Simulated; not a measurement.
# ZrGeSe3: the cost of one run

Computed with an electronic-structure code (DFT PBE+D3(BJ), scalar-relativistic, plane waves, PAW, unless a step's input says otherwise).

1 further run of the same task is left out (it didn't finish).

## 1. The system as given

It takes space group P3m1 (No. 156, trigonal). The conventional cell has a = 4.010 Å, b = 4.010 Å, c = 21.000 Å, α = 90.00°, β = 90.00°, γ = 120.00°. Zr (site symmetry 3m) is surrounded by 6 Se at 2.75 Å. Ge (site symmetry 3m) has 3 Se at 2.32 Å as nearest neighbours. Around Se (site symmetry 3m) lie 3 Ge at 2.32 Å. Se (site symmetry 3m) has 3 Zr at 2.75 Å as nearest neighbours.

Structure file:

```xyz
5
Lattice="4.0102 0.0000 0.0000 -2.0051 3.4729 0.0000 0.0000 0.0000 21.0000" Properties=species:S:1:pos:R:3 pbc="T T F"
Zr    0.0000    2.3153   12.3375
Ge    0.0000    0.0000    7.1875
Se    0.0000    2.3153    7.1875
Se    0.0000    0.0000   13.8125
Se    2.0051    1.1576   10.8625
```

Recipe of the guess: two kinds of sheet as a bilayer. The dimensions are guesses.

It is a sheet, periodic along a and b, with vacuum along c; volumes and pressures of the box carry no meaning, and space groups named for it are those of the box.

## 2. A first look at the guess

File input.yaml:

```yaml
crystal:
  lattice:
    - [4.01019451, 0.0, 0.0]
    - [-2.00509726, 3.47293031, 0.0]
    - [0.0, 0.0, 21.0]
  atoms:
    - { symbol: Zr, position: [0.33333333, 0.66666667, 0.5875] }
    - { symbol: Ge, position: [0.0, 0.0, 0.34226123] }
    - { symbol: Se, position: [0.33333333, 0.66666667, 0.34226123] }
    - { symbol: Se, position: [0.0, 0.0, 0.65773877] }
    - { symbol: Se, position: [0.66666667, 0.33333333, 0.51726123] }
  periodic: [true, true, false]
basis:
  ecutwfc: 420
kpoints:
  mp_grid: { grid: [6, 6, 1] }
hamiltonian:
  xc: pbe
  dispersion: d3bj
scf:
  occupations: { method: gaussian, width: 0.1 }
  lower_state_search: "off"
output:
  forces: true
  stress: true
  eigenvalues: true
```

Command:

```sh
> dft run input.yaml --threads 1 --pin off --max-ram 2560MiB --backend cpu --events-out ev --progress --plain --runs-dir out
```

What time and memory should one allow on 1 thread of Arm Neoverse V1, shared host?

About 18 s, with a peak of 0.62 GiB.
